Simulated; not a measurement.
# KCo2As2: the cost of one run

Computed with an electronic-structure code (DFT r²SCAN, scalar-relativistic, plane waves, PAW, unless a step's input says otherwise).

### 1 Starting point

Symmetry: I4/mmm, No. 139, tetragonal system. Conventional cell: a = 3.739 Å, b = 3.739 Å, c = 13.666 Å, α = 90.00°, β = 90.00°, γ = 90.00°. K (site symmetry 4/mmm) has 8 As at 3.38 Å and 4 K at 3.74 Å as nearest neighbours. Around Co (site symmetry -4m2) lie 4 As at 2.29 Å. As (site symmetry 4mm) is surrounded by 4 Co at 2.29 Å.

As a file:

```cif
data_structure
_symmetry_space_group_name_H-M 'P 1'
_symmetry_Int_Tables_number 1
_cell_length_a 7.3265
_cell_length_b 7.3265
_cell_length_c 7.3265
_cell_angle_alpha 150.432
_cell_angle_beta 150.432
_cell_angle_gamma 42.307
_cell_volume 95.53
loop_
_atom_site_label
_atom_site_type_symbol
_atom_site_fract_x
_atom_site_fract_y
_atom_site_fract_z
_atom_site_occupancy
K1 K 0.00000 0.00000 0.00000 1
Co1 Co 0.75000 0.25000 0.50000 1
Co2 Co 0.25000 0.75000 0.50000 1
As1 As 0.34629 0.34629 0.00000 1
As2 As 0.65371 0.65371 0.00000 1
```

This cell comes from an earlier session at r²SCAN: 19.105 Å³/atom at 0.06 GPa, on a 14×14×14 mesh.

### 2 Antiferromagnetic, in the primitive chemical cell

Contents of input.yaml:

```yaml
crystal:
  lattice:
    - [-1.8695298095, 1.8695298095, 6.832788031]
    - [1.8695298095, -1.8695298095, 6.832788031]
    - [1.8695298095, 1.8695298095, -6.832788031]
  atoms:
    - { symbol: K, position: [0.0, 0.0, 0.0] }
    - { symbol: Co, position: [0.75, 0.25, 0.5], spin: 1.5 }
    - { symbol: Co, position: [0.25, 0.75, 0.5], spin: -1.5 }
    - { symbol: As, position: [0.3462878621, 0.3462878621, 0.0] }
    - { symbol: As, position: [0.6537121379, 0.6537121379, 0.0] }
basis:
  ecutwfc: 500
  ecutrho_ratio: 4
kpoints:
  mp_grid: { grid: [14, 14, 14] }
hamiltonian:
  xc: r2scan
scf:
  occupations: { method: gaussian, width: 0.05 }
  lower_state_search: "off"
output:
  forces: true
  stress: true
  eigenvalues: true
  populations: true
magnetization:
  spin_polarized: true
```

On the command line:

```console
dft run input.yaml --threads 4 --pin off --max-ram 10240MiB --backend cpu --events-out ev --progress --plain --runs-dir out
```

**Question.** How long does this run take on 4 threads of Arm Neoverse V1, shared host, and how much memory does it need?

About 8.1 min, with a peak of 2 GiB.
